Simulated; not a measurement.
# Si3B: one candidate of a structure search, part 2 of 3

Aim: relax a trial structure of Si3B and see where it ends.

DFT PBE, scalar-relativistic, plane waves, PAW. Earlier steps stand in the parts before.

**4. Relaxation on the finer mesh**

The end of the coarse run is made exact in the group found at a tolerance of 0.06 Å and reduced to its primitive cell.

input.yaml

```yaml
crystal:
  lattice:
    - [6.4189835413, 0.0, 0.0]
    - [0.0, 6.4189835413, 0.0]
    - [0.0, 0.0, 6.4189835413]
  atoms:
    - { symbol: Si, position: [0.3120214918, 0.0, 0.0] }
    - { symbol: Si, position: [0.6879785082, 0.0, 0.0] }
    - { symbol: Si, position: [0.0, 0.3120214918, 0.0] }
    - { symbol: Si, position: [0.0, 0.6879785082, 0.0] }
    - { symbol: Si, position: [0.0, 0.0, 0.3120214918] }
    - { symbol: Si, position: [0.0, 0.0, 0.6879785082] }
    - { symbol: B, position: [0.0, 0.0, 0.0] }
    - { symbol: B, position: [0.5, 0.5, 0.5] }
basis:
  ecutwfc: 420
kpoints:
  mp_grid: { grid: [6, 6, 6] }
hamiltonian:
  xc: pbe
scf:
  occupations: { method: gaussian, width: 0.1 }
output:
  forces: true
  stress: true
  eigenvalues: true
  write_density: true
  write_potential: true
  elf: true
  volumetric_format: npy
relax:
  adjacent_minimum: "off"
  f_tol: 0.01
  max_steps: 80
  cell: { stress_tol: 0.05 }
```

On the command line:

```sh
$ dft run input.yaml --threads 1 --pin off --max-ram 2560MiB --backend cpu --events-out ev --progress --plain --runs-dir out
```

Log:

```text
Warning: RAYON_NUM_THREADS=1 ignored (pool sized by the plan → 1); use --threads N
[... 9 set-up lines as earlier in the session ...]
Crystal: 8 atoms, lattice volume = 264.484 Å³
Basis set: ecut = 420 eV, 5185 PW (Γ), exchange–correlation on 90×90×90 points (8 copies of the dense FFT grid, shifted against one another)
Bands: 23, of which v1, the nominal top of the filled ones, is band 15 counted from 1 (14 counted from 0)
[... 1 set-up line as earlier in the session ...]
Space group: Pm-3m (ITA 221), of the structure as read, at distance tolerance 6.4e-5 Å
k-points: 20 of 216
[... 8 set-up lines as earlier in the session ...]
SCF iter   1: F=—  HF=-4110.795249 eV  |F-HF|=—  |Δ(HF+E_count)|=         —  Δρ=1.24e-2  dr2=2.03e0  ethr=1.77e-3  ⟨swp⟩=6.4  Hψ=2605  notcnv=0
preconditioner: auto → LDOS  [metal: Δε(μ)=0.036 eV  Ē_g=5.475 eV  σ=0.100 eV  W_gap=0.20  n_scr=26 (ndim 8)  ℏωp=12.1 eV  f_vac=0.046  D(μ)=10.67/eV (n_scr^D=80)  β→1.0]
SCF iter   2: F=—  HF=-4110.510964 eV  |F-HF|=—  |Δ(HF+E_count)|=   2.84e-1  Δρ=2.73e-3  dr2=4.92e-2  ethr=1.77e-3  ⟨swp⟩=3.2  Hψ=923  notcnv=0  defer=39
SCF iter   3: F=—  HF=-4110.513405 eV  |F-HF|=—  |Δ(HF+E_count)|=   2.44e-3  Δρ=1.24e-3  dr2=1.04e-2  ethr=1.64e-4  ⟨swp⟩=2.5  Hψ=886  notcnv=0  defer=35
SCF iter   4: F=—  HF=-4110.510729 eV  |F-HF|=—  |Δ(HF+E_count)|=   2.68e-3  Δρ=3.90e-4  dr2=1.54e-3  ethr=3.45e-5  ⟨swp⟩=2.0  Hψ=640  notcnv=0  defer=35
SCF iter   5: F=—  HF=-4110.510904 eV  |F-HF|=—  |Δ(HF+E_count)|=   1.74e-4  Δρ=4.27e-4  dr2=2.30e-3  ethr=5.12e-6  ⟨swp⟩=1.8  Hψ=546  notcnv=0  defer=35
SCF iter   6: F=—  HF=-4110.510740 eV  |F-HF|=—  |Δ(HF+E_count)|=   1.64e-4  Δρ=3.51e-5  dr2=5.33e-6  ethr=5.12e-6  ⟨swp⟩=1.0  Hψ=425  notcnv=0  defer=35
SCF iter   7: F=—  HF=-4110.510773 eV  |F-HF|=—  |Δ(HF+E_count)|=   3.22e-5  Δρ=4.00e-5  dr2=2.11e-5  ethr=1.78e-8  ⟨swp⟩=2.7  Hψ=810  notcnv=0  defer=35
SCF iter   8: F=—  HF=-4110.510772 eV  |F-HF|=—  |Δ(HF+E_count)|=   7.18e-7  Δρ=2.57e-5  dr2=8.90e-6  ethr=1.78e-8  ⟨swp⟩=1.0  Hψ=425  notcnv=0  defer=35
SCF iter   9: F=—  HF=-4110.510771 eV  |F-HF|=—  |Δ(HF+E_count)|=   6.02e-7  Δρ=5.56e-6  dr2=4.06e-7  ethr=1.78e-8  ⟨swp⟩=1.0  Hψ=425  notcnv=0  defer=35
SCF iter  10: F=-4110.510771 eV  HF=-4110.510771 eV  |F-HF|=2.36e-9  |Δ(HF+E_count)|=   3.10e-8  Δρ=5.38e-7  dr2=2.77e-9  ethr=3.33e-10  ⟨swp⟩=14.5  Hψ=3458  notcnv=0
SCF 1 converged in 10 iterations: F = -4110.510771 eV  dr2 = 2.77e-9
relax step   1: F+E_penalty+E_count = -4110.51077119 eV  Δ(F+E_penalty+E_count) = +0.000e0 eV  max|allowed force component| = 3.491e-1 eV/Å  Δτ_max = 0.0000 Å  P = +0.778 GPa  Ω = 264.484 Å³  (10 SCF iters, dr2 threshold 1.00e-7 eV, accepted)
Crystal: 8 atoms, lattice volume = 269.648 Å³
Basis set: ecut = 420 eV, 5257 PW (Γ), exchange–correlation on 90×90×90 points (8 copies of the dense FFT grid, shifted against one another)
[... 2 set-up lines as earlier in the session ...]
iter 1 solved again at ethr=1.60e-4 eV; its pass at ethr=3.10e-3 eV (dr2=4.79e-2 eV) is discarded
SCF iter   1: F=—  HF=-4110.564177 eV  |F-HF|=—  |Δ(HF+E_count)|=         —  Δρ=2.05e-3  dr2=4.75e-2  ethr=1.60e-4  ⟨swp⟩=1.1  Hψ=2510  notcnv=0
preconditioner: auto → LDOS  [metal: Δε(μ)=0.033 eV  Ē_g=5.240 eV  σ=0.100 eV  W_gap=0.18  n_scr=26 (ndim 8)  ℏωp=12.0 eV  f_vac=0.034  D(μ)=8.90/eV (n_scr^D=80)  β→1.0]
SCF iter   2: F=—  HF=-4110.560387 eV  |F-HF|=—  |Δ(HF+E_count)|=   3.79e-3  Δρ=3.09e-4  dr2=8.60e-4  ethr=1.58e-4  ⟨swp⟩=1.0  Hψ=460  notcnv=0
SCF iter   3: F=—  HF=-4110.560429 eV  |F-HF|=—  |Δ(HF+E_count)|=   4.15e-5  Δρ=1.04e-4  dr2=9.74e-5  ethr=2.87e-6  ⟨swp⟩=1.9  Hψ=609  notcnv=0
SCF iter   4: F=—  HF=-4110.560444 eV  |F-HF|=—  |Δ(HF+E_count)|=   1.49e-5  Δρ=1.59e-5  dr2=2.07e-6  ethr=3.25e-7  ⟨swp⟩=1.8  Hψ=557  notcnv=0
SCF iter   5: F=-4110.560444 eV  HF=-4110.560444 eV  |F-HF|=9.66e-8  |Δ(HF+E_count)|=   3.30e-7  Δρ=7.06e-6  dr2=3.75e-7  ethr=2.67e-9  ⟨swp⟩=12.9  Hψ=3957  notcnv=0
SCF 2 converged in 5 iterations: F = -4110.560444 eV  dr2 = 3.75e-7
relax step   2: F+E_penalty+E_count = -4110.56044411 eV  Δ(F+E_penalty+E_count) = -4.967e-2 eV  max|allowed force component| = 3.712e-1 eV/Å  Δτ_max = 0.0126 Å  P = +0.595 GPa  Ω = 269.648 Å³  energy of the carried Pulay correction = -6.911e-4 eV  (5 SCF iters, dr2 threshold 8.00e-7 eV, accepted)
Crystal: 8 atoms, lattice volume = 310.784 Å³
Basis set: ecut = 420 eV, 6043 PW (Γ), exchange–correlation on 90×90×90 points (8 copies of the dense FFT grid, shifted against one another)
SCF iter   1: F=—  HF=-4111.179750 eV  |F-HF|=—  |Δ(HF+E_count)|=         —  Δρ=1.66e-2  dr2=2.58e0  ethr=3.10e-3  ⟨swp⟩=9.6  Hψ=2733  notcnv=0
preconditioner: auto → LDOS  [metal: Δε(μ)=0.011 eV  Ē_g=5.236 eV  σ=0.100 eV  W_gap=0.06  n_scr=26 (ndim 8)  ℏωp=11.1 eV  f_vac=0.079  D(μ)=16.26/eV (n_scr^D=170)  β→1.0]
SCF iter   2: F=—  HF=-4110.911922 eV  |F-HF|=—  |Δ(HF+E_count)|=   2.68e-1  Δρ=7.69e-3  dr2=7.43e-1  ethr=3.10e-3  ⟨swp⟩=2.0  Hψ=1050  notcnv=0  defer=29
SCF iter   3: F=—  HF=-4110.885174 eV  |F-HF|=—  |Δ(HF+E_count)|=   2.67e-2  Δρ=3.98e-3  dr2=2.11e-1  ethr=2.48e-3  ⟨swp⟩=2.2  Hψ=627  notcnv=0  defer=29
SCF iter   4: F=—  HF=-4110.872983 eV  |F-HF|=—  |Δ(HF+E_count)|=   1.22e-2  Δρ=1.09e-3  dr2=1.44e-2  ethr=7.03e-4  ⟨swp⟩=2.0  Hψ=676  notcnv=0  defer=27
SCF iter   5: F=—  HF=-4110.872036 eV  |F-HF|=—  |Δ(HF+E_count)|=   9.47e-4  Δρ=3.15e-4  dr2=6.70e-4  ethr=4.81e-5  ⟨swp⟩=2.1  Hψ=723  notcnv=0  defer=15
SCF iter   6: F=—  HF=-4110.872766 eV  |F-HF|=—  |Δ(HF+E_count)|=   7.30e-4  Δρ=8.44e-5  dr2=6.35e-5  ethr=2.23e-6  ⟨swp⟩=2.0  Hψ=674  notcnv=0  defer=15
SCF iter   7: F=—  HF=-4110.872813 eV  |F-HF|=—  |Δ(HF+E_count)|=   4.67e-5  Δρ=1.47e-5  dr2=1.99e-6  ethr=2.12e-7  ⟨swp⟩=2.0  Hψ=687  notcnv=0  defer=15
SCF iter   8: F=-4110.872814 eV  HF=-4110.872814 eV  |F-HF|=5.71e-8  |Δ(HF+E_count)|=   1.38e-6  Δρ=2.68e-6  dr2=4.41e-8  ethr=2.67e-9  ⟨swp⟩=16.4  Hψ=4066  notcnv=0
the search or the solves at the SCF's close seem to have found levels that the self-consistency loop had missed (the run counts 2). By its estimate they hold under 1e-12 electrons; where the run keeps them, the occupations were computed again with them
SCF 3 converged in 8 iterations: F = -4110.872814 eV  dr2 = 4.41e-8
relax step   3: F+E_penalty+E_count = -4110.87281439 eV  Δ(F+E_penalty+E_count) = -3.124e-1 eV  max|allowed force component| = 8.297e-2 eV/Å  Δτ_max = 0.1538 Å  P = +1.596 GPa  Ω = 310.784 Å³  energy of the carried Pulay correction = -5.754e-3 eV  (8 SCF iters, dr2 threshold 8.00e-7 eV, accepted)
[... from here on, the SCF cycles and remarks between the steps are left out ...]
relax step   4: F+E_penalty+E_count = -4110.82900368 eV  Δ(F+E_penalty+E_count) = +4.381e-2 eV  max|allowed force component| = 1.458e0 eV/Å  Δτ_max = 0.1354 Å  P = +2.496 GPa  Ω = 355.726 Å³  energy of the carried Pulay correction = -1.053e-2 eV  (9 SCF iters, dr2 threshold 8.00e-7 eV, rejected (line search))
relax step   5: F+E_penalty+E_count = -4111.04420511 eV  Δ(F+E_penalty+E_count) = -1.714e-1 eV  max|allowed force component| = 1.383e-1 eV/Å  Δτ_max = 0.0421 Å  P = +1.147 GPa  Ω = 332.182 Å³  energy of the carried Pulay correction = -8.114e-3 eV  (9 SCF iters, accepted)
relax step   6: F+E_penalty+E_count = -4111.13509367 eV  Δ(F+E_penalty+E_count) = -9.089e-2 eV  max|allowed force component| = 4.052e-2 eV/Å  Δτ_max = 0.0286 Å  P = +0.388 GPa  Ω = 355.813 Å³  energy of the carried Pulay correction = -1.053e-2 eV  (7 SCF iters, dr2 threshold 8.00e-7 eV, accepted)
relax step   7: F+E_penalty+E_count = -4111.15159972 eV  Δ(F+E_penalty+E_count) = -1.651e-2 eV  max|allowed force component| = 1.025e-2 eV/Å  Δτ_max = 0.0222 Å  P = -0.000 GPa  Ω = 373.554 Å³  energy of the carried Pulay correction = -1.224e-2 eV  (7 SCF iters, dr2 threshold 3.76e-7 eV, accepted)
relax step   8: F+E_penalty+E_count = -4111.15157653 eV  Δ(F+E_penalty+E_count) = +2.319e-5 eV  max|allowed force component| = 2.889e-4 eV/Å  Δτ_max = 0.0019 Å  P = +0.001 GPa  Ω = 374.526 Å³  energy of the carried Pulay correction = -1.233e-2 eV  (7 SCF iters, dr2 threshold 6.57e-9 eV, accepted)
relax step   9: F+E_penalty+E_count = -4111.21143275 eV  Δ(F+E_penalty+E_count) = -5.986e-2 eV  max|allowed force component| = 4.233e-3 eV/Å  Δτ_max = 0.0000 Å  P = +0.153 GPa  Ω = 374.526 Å³  stress off target by 1.53e-1 GPa  SCF on the basis re-selected at this cell (its energy is not comparable with the rows above)  (8 SCF iters)
relax step  10: F+E_penalty+E_count = -4111.21570303 eV  Δ(F+E_penalty+E_count) = -4.270e-3 eV  max|allowed force component| = 5.237e-4 eV/Å  Δτ_max = 0.0132 Å  P = +0.033 GPa  Ω = 384.282 Å³  energy of the carried Pulay correction = -1.118e-3 eV  (7 SCF iters, dr2 threshold 5.88e-8 eV, accepted)
relax step  11: F+E_penalty+E_count = -4111.21566663 eV  Δ(F+E_penalty+E_count) = +3.640e-5 eV  max|allowed force component| = 5.581e-5 eV/Å  Δτ_max = 0.0042 Å  P = +0.004 GPa  Ω = 387.326 Å³  energy of the carried Pulay correction = -1.513e-3 eV  (9 SCF iters, accepted)
iter 1 solved again at ethr=1.07e-5 eV; its pass at ethr=3.10e-3 eV (dr2=3.21e-3 eV) is discarded
SCF iter   1: F=—  HF=-4111.217216 eV  |F-HF|=—  |Δ(HF+E_count)|=         —  Δρ=2.28e-5  dr2=7.29e-7  ethr=1.07e-5  ⟨swp⟩=3.1  Hψ=3798  notcnv=0
eigensolver tolerance schedule: the retry pair's looser diagonalisation over-reported the residual by 4403.13 of it (diagonalisation noise at an unbounded share of the residual, at the tolerance the schedule requests for it); recorded, not acted on — ethr = c·dr2/N_el stays at c = 1.0e-1
preconditioner: auto → LDOS  [metal: Δε(μ)=0.006 eV  Ē_g=5.253 eV  σ=0.100 eV  W_gap=0.03  n_scr=32 (ndim 8)  ℏωp=10.0 eV  f_vac=0.186  D(μ)=15.55/eV (n_scr^D=122)  β→1.0]
SCF iter   2: F=—  HF=-4111.217242 eV  |F-HF|=—  |Δ(HF+E_count)|=   2.61e-5  Δρ=3.32e-6  dr2=1.19e-7  ethr=2.43e-9  ⟨swp⟩=3.5  Hψ=1146  notcnv=0
SCF iter   3: F=—  HF=-4111.217242 eV  |F-HF|=—  |Δ(HF+E_count)|=   1.25e-9  Δρ=1.65e-6  dr2=3.48e-8  ethr=3.97e-10  ⟨swp⟩=2.0  Hψ=669  notcnv=0
SCF iter   4: F=—  HF=-4111.217242 eV  |F-HF|=—  |Δ(HF+E_count)|=   9.21e-9  Δρ=6.94e-7  dr2=6.99e-9  ethr=1.16e-10  ⟨swp⟩=2.0  Hψ=655  notcnv=0
SCF iter   5: F=—  HF=-4111.217242 eV  |F-HF|=—  |Δ(HF+E_count)|=   5.47e-9  Δρ=1.88e-7  dr2=3.48e-10  ethr=2.33e-11  ⟨swp⟩=1.1  Hψ=461  notcnv=0
SCF iter   6: F=-4111.217242 eV  HF=-4111.217242 eV  |F-HF|=7.28e-12  |Δ(HF+E_count)|=  3.93e-10  Δρ=2.88e-8  dr2=9.05e-12  ethr=1.00e-12  ⟨swp⟩=8.1  Hψ=2565  notcnv=0
SCF 12 converged in 6 iterations: F = -4111.217242 eV  dr2 = 9.05e-12
relax step  12: F+E_penalty+E_count = -4111.21724168 eV  Δ(F+E_penalty+E_count) = -1.575e-3 eV  max|allowed force component| = 2.930e-4 eV/Å  Δτ_max = 0.0000 Å  P = +0.005 GPa  Ω = 387.326 Å³  stress off target by 4.77e-3 GPa  SCF on the basis re-selected at this cell (its energy is not comparable with the rows above)  (6 SCF iters)
basis re-selected at this cell: Δ(F+E_penalty+E_count) = -1.575e-3 eV, ΔP = +0.001 GPa vs the last step (what re-selecting the basis moved, of the pressure what is left beyond the Pulay correction that the steps carried, after the strain that the cell walked since its last selection, with what the two solves' SCF thresholds leave and, on support functions, any second-order correction that the steps lacked; it is no measure of the basis error at this ecutwfc). This SCF's stress stands 4.77e-3 GPa from its target on what of the cell is left free (relax.cell.stress_tol is 5.00e-2 GPa) and its largest allowed force component is 2.93e-4 eV/Å (relax.f_tol is 1.00e-2 eV/Å): within both
WARN: The input density's exchange-correlation potential varies sharply where the density is thin. Do not read a vacuum level from v_tot or v_xc, or from such a field of the output density. On a cell that repeats whose density bears no net charge and no dipole along the vacuum's axis use v_es (v_loc + v_h of the components); under efield.dipole_correction with no amplitude use v_es + v_field, which holds any external_charges[].barrier, or the levels of the report's work_function block, which leave it out; under a non-zero efield.amplitude the vacuum is tilted and has no level; on a cell that repeats and bears such a dipole with no correction it is tilted too, and efield.dipole_correction with no amplitude gives each side of its ramp a level where efield: is served; in a cell that repeats whose density bears a net charge (total_charge, or a fill off its count) it is curved and has none; of a slab under crystal.periodic whose density bears no net charge use v_es, which has a level on each side, short of where the two are joined; of another it falls or rises all the way out and has none; of a slab beside external_charges read slab_vacuum_level instead, which it has where they leave it neutral. The grid or the basis barely resolves most such structure, and the values can differ between equally converged runs; as a rule a tighter scf.convergence.dr2_threshold does not remove it. Where the density itself ripples (under the LDA too) a higher basis.ecutwfc lessens it. The files hold the spikes' plane waves up to the density's cutoff. Files: v_tot and the like, and their columns of v_z.tsv (output.write_potential); v_xc and the like, and their columns of v_comp_z.tsv (output.write_potential_components); where files of the output density stand in their place, no point of their own thin density is over the threshold below, and this is of outcome.potential() and, of a run that writes arrays (npy), the arrays of these names. Measured: with its Gaussian average of σ = 0.25 Å subtracted twice, the exchange-correlation potential is over 0.1 eV at 54 of the grid points where the equally averaged density (valence and model cores) is under 1e-3 e/Å³, and 0.269 eV at the most among them, at an averaged density of 9.9e-4 e/Å³. See output.write_potential in the manual, Limitations
SCF converged after 6 iterations
Free energy (F): -4111.217242 eV
Harris-Foulkes:  -4111.217242 eV  (|F-HF|=7.28e-12)
Internal energy: -4111.139520 eV  (E = F + TS)
E sigma→0 (E₀):  -4111.178381 eV
Entropy (-TS):   -0.077722 eV (-9.715 meV/atom)
Fermi energy:    0.264621 eV
--- Per-component energies (eV) ---
  E_band       = -153.600921
  E_kinetic    = 303.830187
  E_local      = -1178.173232  (includes V_loc(G=0)·N_el)
  E_nonlocal   = 188.003620
  E_hartree    = 440.871362
  E_xc         = -379.510554
  E_vxc        = -333.991751  (∫ρ·V_xc dr)
  E_paw        = -3228.478330  (= ΣΔE_a)
  E_vpaw       = -15.012509  (= ΣTr[D̂ρ^β])
  E_aug_tail   = 0.000045  (compensation charges beyond the density's cutoff)
  E_ewald      = -257.682618
  E_smearing   = -0.077722  (= −TS)
  E_closure    = 0.000000  (closes the sum)
  Σ components = -4111.217242   (vs F -4111.217242, Δ=0.00e0)
--- Forces (eV/Å), atoms counted from 1 ---
  atom   1  Si    -0.00029303     0.00000000    -0.00000000
  atom   2  Si     0.00029303    -0.00000000     0.00000000
  atom   3  Si    -0.00000000    -0.00029303    -0.00000000
  atom   4  Si     0.00000000     0.00029303     0.00000000
  atom   5  Si     0.00000000     0.00000000    -0.00029303
  atom   6  Si    -0.00000000    -0.00000000     0.00029303
  atom   7  B      0.00000000    -0.00000000     0.00000000
  atom   8  B      0.00000000    -0.00000000     0.00000000
  max |Σ_I F_I| component: 5.53e-17 eV/Å
--- Stress (GPa, compression-positive) ---
        0.004768       0.000000      -0.000000
        0.000000       0.004768       0.000000
       -0.000000       0.000000       0.004768
  P = ⅓ Tr σ = 0.0048 GPa (0.048 kbar)
--- Band table (eV; the first three rows and the last of 20) ---
  k-point 0: bands = ["-13.4486", "-9.0681", "-9.0681", "-9.0681", "-5.8997", "-5.8997", "-5.4307", "-5.1170", "-2.5383", "-2.5383", "-2.5383", "-1.4533", "-1.4533", "-1.4533", "0.1855", "0.1855", "0.1855", "0.4206", "0.4206", "0.4206", "0.8606", "0.8606", "0.8606"]
  k-point 1: bands = ["-13.4458", "-9.1143", "-9.0673", "-9.0673", "-5.8990", "-5.7753", "-5.4066", "-5.0608", "-2.5820", "-2.5820", "-2.5373", "-1.9355", "-1.4524", "-1.4524", "0.2011", "0.2506", "0.2506", "0.3967", "0.5015", "0.5015", "0.7726", "0.8784", "0.8784"]
  k-point 2: bands = ["-13.4402", "-9.2002", "-9.0657", "-9.0657", "-5.8976", "-5.5964", "-5.3716", "-4.7353", "-2.8605", "-2.6621", "-2.6621", "-2.5353", "-1.4508", "-1.4508", "0.2701", "0.3508", "0.3589", "0.3589", "0.5615", "0.5615", "0.5934", "1.1001", "1.1001"]
  k-point 19: bands = ["-13.4149", "-9.2337", "-9.2337", "-9.2337", "-5.3634", "-4.6998", "-4.6998", "-3.7668", "-3.5186", "-3.5186", "-3.5186", "-2.8573", "-2.8573", "-2.8573", "0.4575", "0.4575", "0.4575", "1.1852", "1.1852", "1.1852", "1.3047", "1.3047", "1.3047"]
--- Relaxed structure (10 steps of the walk, 9 accepted, 2 SCFs on fresh bases) ---
  F+E_penalty+E_count = -4111.21724168 eV   max|allowed force component| = 2.930e-4 eV/Å   (the final SCF, on the basis selected at the relaxed cell)
  cell:  # Å, volume = 387.3258 Å³
    - [7.289406271255597, -3.9561810940954465e-33, 2.7123513383453566e-33]
    - [-6.0105063681084976e-33, 7.289406271255597, 1.0913603018194335e-33]
    - [6.580260643323055e-34, 8.345696425678021e-34, 7.289406271255597]
  atoms:
    - { symbol: Si, position: [0.2686222452135958, 1.2499013316939981e-18, 5.067167560921614e-20] }
    - { symbol: Si, position: [0.7313777547864042, 1.2499013316939997e-18, 5.067167560921595e-20] }
    - { symbol: Si, position: [-2.7024893658248597e-19, 0.2686222452135958, 5.067167560921618e-20] }
    - { symbol: Si, position: [-2.7024893658248746e-19, 0.7313777547864042, 5.067167560921614e-20] }
    - { symbol: Si, position: [-2.70248936582486e-19, 1.2499013316939995e-18, 0.2686222452135958] }
    - { symbol: Si, position: [-2.7024893658248626e-19, 1.2499013316939995e-18, 0.7313777547864042] }
    - { symbol: B, position: [-2.7024893658248578e-19, 1.2499013316939987e-18, 5.067167560921613e-20] }
    - { symbol: B, position: [0.5, 0.5, 0.5] }
```

Wall time 4.1 min (1 thread of Intel Xeon at 2.70GHz, shared host); peak memory 0.59 GiB.

Step by step:

| step | E - E(step 1) (eV/cell) | largest force component (eV/Å) | pressure (GPa) | volume (Å³) |
| --- | --- | --- | --- | --- |
| 1 | 0.0000 | 0.3491 | 0.78 | 264.48 |
| 2 | -0.0497 | 0.3712 | 0.60 | 269.65 |
| 3 | -0.3620 | 0.0830 | 1.60 | 310.78 |
| 4 | -0.3182 | 1.4577 | 2.50 | 355.73 |
| 5 | -0.5334 | 0.1383 | 1.15 | 332.18 |
| 6 | -0.6243 | 0.0405 | 0.39 | 355.81 |
| 7 | -0.6408 | 0.0103 | 0.00 | 373.55 |
| 8 | -0.6408 | 0.0003 | 0.00 | 374.53 |
| 9 | -0.7007 | 0.0042 | 0.15 | 374.53 |
| 10 | -0.7049 | 0.0005 | 0.03 | 384.28 |
| 11 | -0.7049 | 0.0001 | 0.00 | 387.33 |
| 12 | -0.7065 | 0.0003 | 0.00 | 387.33 |

Step 1 is the start. Steps 9, 12 each repeat the geometry before them on a plane-wave basis chosen anew, so the energy can jump there without any move. Step 4 was tried and not accepted.

|  | before | after | change |
| --- | --- | --- | --- |
| a (Å) | 6.419 | 7.289 | +13.6 % |
| b (Å) | 6.419 | 7.289 | +13.6 % |
| c (Å) | 6.419 | 7.289 | +13.6 % |
| volume (Å³/atom) | 33.06 | 48.42 | +46.4 % |
| shortest distance (Å) | 2.003 | 1.958 | -2.2 % |
| space group (0.01 Å) | Pm-3m | Pm-3m | same |

The run keeps the 48 symmetry operations of the start, so it could not have lowered the symmetry.

Density in a lattice plane of the grid's cell (edges 7.29 and 7.29 Å, at 0.000 of the third edge), which holds Si and B.

Ten even steps from '0' (0.00 e/Å³) to '9' (0.82 e/Å³):
```
898753224421112442235789
986544444310001344444568
765332222100000122223356
344321110000000001112344
013321000000000000012331
124320000000000000002342
444210000000000000001244
432100000000000000000123
211000000000000000000011
110000000000000000000001
211000000000000000000011
432100000000000000000123
444210000000000000001244
124320000000000000002342
013321000000000000012331
344321110000000001112344
765332222100000122223356
986544444310001344444568
898753224421112442235789
379862013531113531026897
```
Columns run along the first of these edges and rows up along the second, over one cell in 24 and 20 even steps from the bottom left corner. Atoms in the plane (fractional): Si at (0.27, 0.00), Si at (0.73, 0.00), Si at (1.00, 0.27), Si at (1.00, 0.73), B at (1.00, 0.00).

ELF in the same plane.

Values, 12 rows by 12 columns:
```
0.62 0.70 0.62 0.55 0.92 0.87 0.19 0.87 0.92 0.55 0.62 0.70
0.61 0.62 0.52 0.65 0.83 0.59 0.08 0.59 0.83 0.65 0.52 0.62
0.50 0.55 0.65 0.32 0.31 0.15 0.02 0.15 0.31 0.32 0.65 0.55
0.86 0.92 0.83 0.31 0.07 0.02 0.01 0.02 0.07 0.31 0.83 0.92
0.93 0.87 0.59 0.15 0.02 0.00 0.00 0.00 0.02 0.15 0.59 0.87
0.26 0.19 0.08 0.02 0.01 0.00 0.00 0.00 0.01 0.02 0.08 0.19
0.93 0.87 0.59 0.15 0.02 0.00 0.00 0.00 0.02 0.15 0.59 0.87
0.86 0.92 0.83 0.31 0.07 0.02 0.01 0.02 0.07 0.31 0.83 0.92
0.50 0.55 0.65 0.32 0.31 0.15 0.02 0.15 0.31 0.32 0.65 0.55
0.61 0.62 0.52 0.65 0.83 0.59 0.08 0.59 0.83 0.65 0.52 0.62
0.62 0.70 0.62 0.55 0.92 0.87 0.19 0.87 0.92 0.55 0.62 0.70
0.03 0.62 0.61 0.50 0.86 0.93 0.26 0.93 0.86 0.50 0.61 0.62
```
Columns run along the first of these edges and rows up along the second, over one cell in 12 and 12 even steps from the bottom left corner. Atoms in the plane (fractional): Si at (0.27, 0.00), Si at (0.73, 0.00), Si at (1.00, 0.27), Si at (1.00, 0.73), B at (1.00, 0.00).

Both are smooth fields of the valence electrons: close to the nuclei they are not physical.

The highest ELF values outside the cores: 0.97 beside Si, off the lines to its neighbours, 0.8 Å from Si; 0.93 in the shell around B, 0.9 Å from B; 0.75 on the Si–B line, 1.0 Å from Si.

[end of part 2 of 3]
